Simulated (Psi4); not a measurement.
# M06-L/aug-cc-pVDZ run of C2H4GaN (SMILES N=C=[CH][GaH2])

What is the vertical ionisation energy of C2H4GaN at M06-L/aug-cc-pVDZ? The job is set up through a Python script.

The results are computed with Psi4 1.11.

4 further runs of the same task are left out: 4 set aside as unsound or not needed. Runs told in other sessions of the task aren't counted.

**1. The structure to begin with**

C2H4GaN: 8 atoms, total charge 0, spin state singlet. As SMILES, `N=C=[CH][GaH2]`. The shape is that of a PBE0-D4/def2-TZVP optimisation.

Bond lengths: N1–C2 1.214 Å, C2–C3 1.309 Å, C3–Ga4 1.931 Å, N1–H5 1.014 Å, C3–H6 1.084 Å, Ga4–H7 1.565 Å, Ga4–H8 1.565 Å. Angles: N1–C2–C3 173.8°, C2–C3–Ga4 119.1°, C2–N1–H5 119.2°, C2–C3–H6 118.2°, Ga4–C3–H6 122.7°, C3–Ga4–H7 118.3°, C3–Ga4–H8 118.1°, H7–Ga4–H8 123.7°.

**2. The energy at M06-L/aug-cc-pVDZ**

File run.py:

```python
import psi4

psi4.set_memory(1600000000)
psi4.set_num_threads(1)
psi4.core.set_output_file('c2h4gan.out', False)

m = psi4.geometry("""
N      0.336900     2.061700    -0.854600
C      0.365600     1.114900    -0.096000
C      0.472300     0.025700     0.622800
Ga    -0.381300    -1.593600     0.007200
H     -0.411400     2.740600    -0.770200
H      1.040500     0.073900     1.545200
H     -0.231900    -2.886400     0.876300
H     -1.190600    -1.536800    -1.330700
symmetry c1
""")

psi4.set_options({
    'reference': 'rks',
    'puream': True,
    'scf_type': 'pk',
    'dft_radial_points': 50,
    'dft_spherical_points': 194,
})

e, wfn = psi4.energy("m06-l/aug-cc-pVDZ", return_wfn=True)
print(f'm06-l/aug-cc-pVDZ energy: {e:.10f} Eh')
```

Launch:

```console
python run.py
```

c2h4gan.out:

```text
[...]
  Running in c1 symmetry.
[...]
  Nuclear repulsion =  206.759086002099480
[...]
  Multiplicity = 1
[...]
  Nalpha       = 27
  Nbeta        = 27
[...]
    Number of basis functions: 141
[...]
   @RKS iter   1: -2057.03384838282318   -2.92334e+00   9.81057e-03 DIIS/ADIIS
[...]
   @RKS iter  11: -2058.09786691847921   -8.33329e-08   5.06990e-07 DIIS
[...]
    Orbital Energies [Eh]
    ---------------------
    Doubly Occupied:
       1A   -371.917401     2A    -45.861485     3A    -40.524134
       4A    -40.519701     5A    -40.519596     6A    -14.203138
       7A    -10.133217     8A    -10.051538     9A     -5.521116
      10A     -3.761331    11A     -3.750013    12A     -3.748960
      13A     -0.906930    14A     -0.774479    15A     -0.767754
      16A     -0.766416    17A     -0.765369    18A     -0.762168
      19A     -0.708779    20A     -0.536732    21A     -0.443620
      22A     -0.425647    23A     -0.360398    24A     -0.343156
      25A     -0.275604    26A     -0.269657    27A     -0.225873
[...]
  @RKS Final Energy: -2058.09786691847921
   => Energetics <=
    Nuclear Repulsion Energy =            206.7590860020994796
    One-Electron Energy =               -3273.6716905772677819
    Two-Electron Energy =                1103.0186235802048031
    DFT Exchange-Correlation Energy =     -94.2038859235160260
    Empirical Dispersion Energy =           0.0000000000000000
    VV10 Nonlocal Energy =                  0.0000000000000000
    Total Energy =                      -2058.0978669184792125
[...]
 Multipole Moments:
 ------------------------------------------------------------------------------------
     Multipole            Electronic (a.u.)      Nuclear  (a.u.)        Total (a.u.)
 ------------------------------------------------------------------------------------
 L = 1.  Multiply by 2.5417464519 to convert [e a0] to [Debye]
 Dipole X            :         -1.7654070            1.4401175           -0.3252895
 Dipole Y            :         -6.9498029            7.1772559            0.2274530
 Dipole Z            :          0.2235797            0.1342795            0.3578592
 Magnitude           :                                                    0.5344261
[...]
```

Standard output:

```text
m06-l/aug-cc-pVDZ energy: -2058.0978669185 Eh
```

Run time: 22 s. Hardware: 1 thread of Intel Xeon 6975P-C (Granite Rapids), shared host; peak memory 1.3 GiB.

**3. The doublet cation at the same level**

File run.py:

```python
import psi4

psi4.set_memory(1600000000)
psi4.set_num_threads(1)
psi4.core.set_output_file('run.log', False)

mol = psi4.geometry("""
1 2
N      0.336900     2.061700    -0.854600
C      0.365600     1.114900    -0.096000
C      0.472300     0.025700     0.622800
Ga    -0.381300    -1.593600     0.007200
H     -0.411400     2.740600    -0.770200
H      1.040500     0.073900     1.545200
H     -0.231900    -2.886400     0.876300
H     -1.190600    -1.536800    -1.330700
symmetry c1
""")

psi4.set_options({
    'basis': 'aug-cc-pVDZ',
    'reference': 'uks',
    'puream': True,
    'scf_type': 'pk',
    'dft_radial_points': 50,
    'dft_spherical_points': 194,
    'maxiter': 100,
})

energy_value = psi4.energy('M06-L', molecule=mol)
print('E =', round(energy_value, 9))
```

Launch:

```console
python run.py
```

run.log:

```text
[...]
  Running in c1 symmetry.
[...]
  Nuclear repulsion =  206.759086002099480
[...]
  Multiplicity = 2
[...]
  Nalpha       = 27
  Nbeta        = 26
[...]
    Number of basis functions: 141
[...]
   @UKS iter   1: -2056.89630659734348   -2.78579e+00   9.03694e-03 DIIS/ADIIS
[...]
   @UKS iter  13: -2057.76267948932946   -1.63363e-08   3.35070e-07 DIIS
[...]
   @S^2 Observed:                7.613570277E-01
[...]
    Orbital Energies [Eh]
    ---------------------
    Alpha Occupied:
       1A   -372.117142     2A    -46.061294     3A    -40.724173
       4A    -40.719855     5A    -40.718784     6A    -14.483392
       7A    -10.402853     8A    -10.341901     9A     -5.721231
      10A     -3.962069    11A     -3.951576    12A     -3.946746
      13A     -1.170626    14A     -1.010151    15A     -0.970361
      16A     -0.969994    17A     -0.965021    18A     -0.961747
      19A     -0.956827    20A     -0.793382    21A     -0.705875
      22A     -0.660223    23A     -0.633590    24A     -0.572376
      25A     -0.515272    26A     -0.499939    27A     -0.450228
    Alpha Virtual:
[...]
  @UKS Final Energy: -2057.76267948932946
   => Energetics <=
    Nuclear Repulsion Energy =            206.7590860020994796
    One-Electron Energy =               -3261.5496788119935445
    Two-Electron Energy =                1090.9462557625670343
    DFT Exchange-Correlation Energy =     -93.9183424420026114
    Empirical Dispersion Energy =           0.0000000000000000
    VV10 Nonlocal Energy =                  0.0000000000000000
    Total Energy =                      -2057.7626794893294573
  UHF NO Occupations:
  HONO-2 :   25  A 1.9988659
  HONO-1 :   26  A 1.9961715
[...]
 Multipole Moments:
 ------------------------------------------------------------------------------------
     Multipole            Electronic (a.u.)      Nuclear  (a.u.)        Total (a.u.)
 ------------------------------------------------------------------------------------
 L = 1.  Multiply by 2.5417464519 to convert [e a0] to [Debye]
 Dipole X            :         -1.1618158            1.4401175            0.2783017
 Dipole Y            :         -5.1431175            7.1772559            2.0341384
 Dipole Z            :          0.2610363            0.1342795            0.3953157
 Magnitude           :                                                    2.0908001
[...]
```

Standard output:

```text
E = -2057.762679489
```

Wall time 29 s (1 thread of Intel Xeon 6975P-C (Granite Rapids), shared host); peak memory 1.3 GiB.

**4. Results**

At M06-L/aug-cc-pVDZ:

| quantity | value |
| --- | --- |
| singlet C2H4GaN: total energy | -2058.09787 Eh |
| singlet C2H4GaN: dipole moment | 1.36 D |
| singlet C2H4GaN: HOMO energy | -6.15 eV |
| singlet C2H4GaN: LUMO energy | -1.91 eV |
| singlet C2H4GaN: HOMO–LUMO gap | 4.24 eV |
| doublet cation: total energy | -2057.76268 Eh |
| doublet cation: HOMO energy (highest over α and β) | -12.25 eV |
| doublet cation: LUMO energy (lowest over α and β) | -11.97 eV |
| doublet cation: ⟨S²⟩ | 0.761 |
| vertical ionisation energy (to the doublet cation) | 9.121 eV |

**Reading.** The vertical ionisation energy comes to 9.12 eV (210 kcal/mol). −ε(HOMO) before ionisation, 6.15 eV, is 2.97 eV below this ionisation energy.
